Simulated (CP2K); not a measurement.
# C3H7BO (SMILES CB1COC1) at AM1

Aim: the energy difference between two shapes of C3H7BO at AM1, from 2 runs. 

The calculation is run with CP2K 2026.2.

2 further runs of the same task are left out: 2 set aside as unsound or not needed.

### 1 The system as given

The species is C3H7BO (12 atoms), meant as a singlet with charge 0. SMILES: `CB1COC1`. Geometry: relaxed at GFN2-xTB.

Bond lengths: C1–B2 1.561 Å, B2–C3 1.579 Å, C3–O4 1.442 Å, B2–C5 1.579 Å, O4–C5 1.442 Å, C1–H6 1.088 Å, C1–H7 1.091 Å, C1–H8 1.087 Å, C3–H9 1.095 Å, C3–H10 1.095 Å, C5–H11 1.096 Å, C5–H12 1.095 Å. Some angles: C1–B2–C3 137.4°, C1–B2–C5 137.5°, C3–B2–C5 85.0°, B2–C3–O4 89.7°, C3–O4–C5 95.5°, B2–C5–O4 89.8°, B2–C1–H6 113.1°, B2–C1–H7 108.6°, B2–C1–H8 113.2°, B2–C3–H9 118.6°.

### 2 The energy at AM1

Input file gas.inp:

```
&force_eval
 method QUICKSTEP
 &dft
  &qs
   method AM1
   eps_default 1.0E-10
   &se
    &coulomb
     cutoff [angstrom] 50
     rc_range [angstrom] 0
    &end coulomb
    &exchange
     cutoff [angstrom] 50
     rc_range [angstrom] 0
    &end exchange
   &end se
  &end qs
  # no periodic images
  &poisson
   periodic NONE
   poisson_solver ANALYTIC
  &end poisson
  # SCF settings
  &scf
   scf_guess ATOMIC
   eps_scf 1.0E-06
   max_scf 100
   added_mos 2
   &diagonalization
    algorithm STANDARD
   &end diagonalization
   &mixing
    method DIRECT_P_MIXING
    alpha 0.4
   &end mixing
  &end scf
  # extra output
  &print
   &moments
    periodic F
    reference COM
    max_moment 1
   &end moments
   &mo ON
    energies T
    occupation_numbers T
    ndigits 6
    &each
     qs_scf 0
    &end each
    add_last NUMERIC
   &end mo
   &hirshfeld OFF
   &end hirshfeld
  &end print
 &end dft
 &subsys
  &cell
   abc 20.3 19.8 19.3
   periodic NONE
  &end cell
  &coord
   C     -1.473650     0.930050    -0.064930
   B     -0.162370     0.087600     0.013100
   C      1.291280     0.250410     0.608210
   O      1.649130    -1.038490     0.069330
   C      0.357340    -1.307510    -0.512480
   H     -1.598010     1.606340     0.777840
   H     -1.433500     1.552790    -0.959370
   H     -2.369240     0.320030    -0.153590
   H      1.415010     0.256000     1.696660
   H      1.944350     1.030390     0.202320
   H     -0.070310    -2.221040    -0.085030
   H      0.449960    -1.466580    -1.592060
  &end coord
  &topology
   &center_coordinates
   &end center_coordinates
  &end topology
 &end subsys
&end force_eval

&global
 project gas
 run_type ENERGY
 print_level MEDIUM
&end global
```

Started as:

```
$ OMP_NUM_THREADS=1 cp2k.psmp gas.inp > gas.out
```

What it wrote:

```text
CP2K| version string:                                       CP2K version 2026.2
[...]
 GLOBAL| Method name                                                        CP2K
[...]
 GLOBAL| Run type                                                         ENERGY
[...]
                             - Atoms:                                         12
[...]
                             - Spherical basis functions:                     27
[...]
 Number of electrons:                                                         28
[...]
     1 P_Mix/Diag. 0.40E+00    0.0     0.80787319       -23.6444558992 -2.36E+01
[...]
    15 DIIS/Diag.  0.25E-06    0.0     0.00000062       -31.9528773589 -2.83E-11
  *** SCF run converged in    15 steps ***
  Core-core repulsion energy [eV]:                           2042.29932294079390
  Core Hamiltonian energy [eV]:                             -1361.92749610764122
  Two-electron integral energy [eV]:                        -3099.70767593374148
  Electronic energy [eV]:                                   -2911.78133407451196
  Total energy [eV]:                                         -869.48201113371806
  Atomic reference energy [eV]:                               868.55335517834465
  Heat of formation [kcal/mol]:                               -21.41531677499906
[...]
 SE_DIPOLE| Moment [Debye]          2.14937896      -1.40833363       0.16667787
 SE_DIPOLE| Derivative [a.u.]       0.00000000       0.00000000       0.00000000
 ENERGY| Total FORCE_EVAL ( QS ) energy [hartree]            -31.952877358871461
[...]
```

It took 0.26 s on 1 thread of Arm Neoverse V1, shared host.

### 3 The distorted shape

Input file molecule.inp:

```
&GLOBAL
  PROJECT molecule
  RUN_TYPE ENERGY
  PRINT_LEVEL MEDIUM
&END GLOBAL
&FORCE_EVAL
  METHOD QS
  &DFT
    &QS
      METHOD AM1
      EPS_DEFAULT 1.0E-10
      &SE
        &COULOMB
          CUTOFF [angstrom] 50
          RC_RANGE [angstrom] 0
        &END COULOMB
        &EXCHANGE
          CUTOFF [angstrom] 50
          RC_RANGE [angstrom] 0
        &END EXCHANGE
      &END SE
    &END QS
    &POISSON
      PERIODIC NONE
      POISSON_SOLVER ANALYTIC
    &END POISSON
    &SCF
      SCF_GUESS ATOMIC
      EPS_SCF 1.0E-06
      MAX_SCF 100
      ADDED_MOS 2
      &DIAGONALIZATION
        ALGORITHM STANDARD
      &END DIAGONALIZATION
      &MIXING
        METHOD DIRECT_P_MIXING
        ALPHA 0.4
      &END MIXING
    &END SCF
    &PRINT
      &MOMENTS
        PERIODIC F
        REFERENCE COM
        MAX_MOMENT 1
      &END MOMENTS
      &MO ON
        ENERGIES T
        OCCUPATION_NUMBERS T
        NDIGITS 6
        &EACH
          QS_SCF 0
        &END EACH
        ADD_LAST NUMERIC
      &END MO
      &HIRSHFELD OFF
      &END HIRSHFELD
    &END PRINT
  &END DFT
  &SUBSYS
    &CELL
      ABC 20.2 19.8 19.3
      PERIODIC NONE
    &END CELL
    &COORD
      C     -1.574447     0.912266    -0.055180
      B     -0.182541     0.038527    -0.011410
      C      1.277352     0.185345     0.536115
      O      1.606809    -0.974062     0.128285
      C      0.401210    -1.291493    -0.495457
      H     -1.631795     1.645560     0.777440
      H     -1.414158     1.451077    -0.952570
      H     -2.265140     0.265289    -0.260438
      H      1.370389     0.371675     1.717807
      H      1.913925     1.173840     0.170669
      H     -0.047584    -2.175435    -0.194660
      H      0.418075    -1.465564    -1.612898
    &END COORD
    &TOPOLOGY
      &CENTER_COORDINATES
      &END CENTER_COORDINATES
    &END TOPOLOGY
  &END SUBSYS
&END FORCE_EVAL
```

Started as:

```
$ OMP_NUM_THREADS=1 cp2k.psmp -i molecule.inp > molecule.out 2>&1
```

What it wrote:

```text
CP2K| version string:                                       CP2K version 2026.2
[...]
 GLOBAL| Method name                                                        CP2K
[...]
 GLOBAL| Run type                                                         ENERGY
[...]
                             - Atoms:                                         12
[...]
                             - Spherical basis functions:                     27
[...]
 Number of electrons:                                                         28
[...]
     1 P_Mix/Diag. 0.40E+00    0.0     0.81993309       -23.4433026019 -2.34E+01
[...]
    16 DIIS/Diag.  0.12E-06    0.0     0.00000018       -31.8660053125 -2.65E-12
  *** SCF run converged in    16 steps ***
  Core-core repulsion energy [eV]:                           2072.88532496725566
  Core Hamiltonian energy [eV]:                             -1360.04177653929992
  Two-electron integral energy [eV]:                        -3159.92330192314967
  Electronic energy [eV]:                                   -2940.00342750087475
  Total energy [eV]:                                         -867.11810253361898
  Atomic reference energy [eV]:                               868.55335517834465
  Heat of formation [kcal/mol]:                                33.09771488688067
[...]
 SE_DIPOLE| Moment [Debye]          1.87348007      -0.85756502       0.51679754
 SE_DIPOLE| Derivative [a.u.]       0.00000000       0.00000000       0.00000000
 ENERGY| Total FORCE_EVAL ( QS ) energy [hartree]            -31.866005312504385
[...]
```

Run time: 0.28 s. Hardware: 1 thread of Arm Neoverse V1, shared host.

### 4 Results

At AM1:

| quantity | value |
| --- | --- |
| first shape: total energy | -31.95288 Eh |
| first shape: dipole moment | 2.58 D |
| first shape: HOMO energy | -10.39 eV |
| first shape: LUMO energy | 1.15 eV |
| first shape: HOMO–LUMO gap | 11.55 eV |
| first shape: heat of formation | -21.4 kcal/mol |
| distorted shape: total energy | -31.86601 Eh |
| distorted shape: dipole moment | 2.12 D |
| distorted shape: HOMO energy | -9.91 eV |
| distorted shape: LUMO energy | 1.14 eV |
| distorted shape: HOMO–LUMO gap | 11.05 eV |
| distorted shape: heat of formation | 33.1 kcal/mol |
| energy change with the atoms displaced | 2.364 eV |

What this shows: With the atoms displaced the energy rises by 2.36 eV (55 kcal/mol). The first shape isn't relaxed at this level, so the change isn't measured from a minimum.
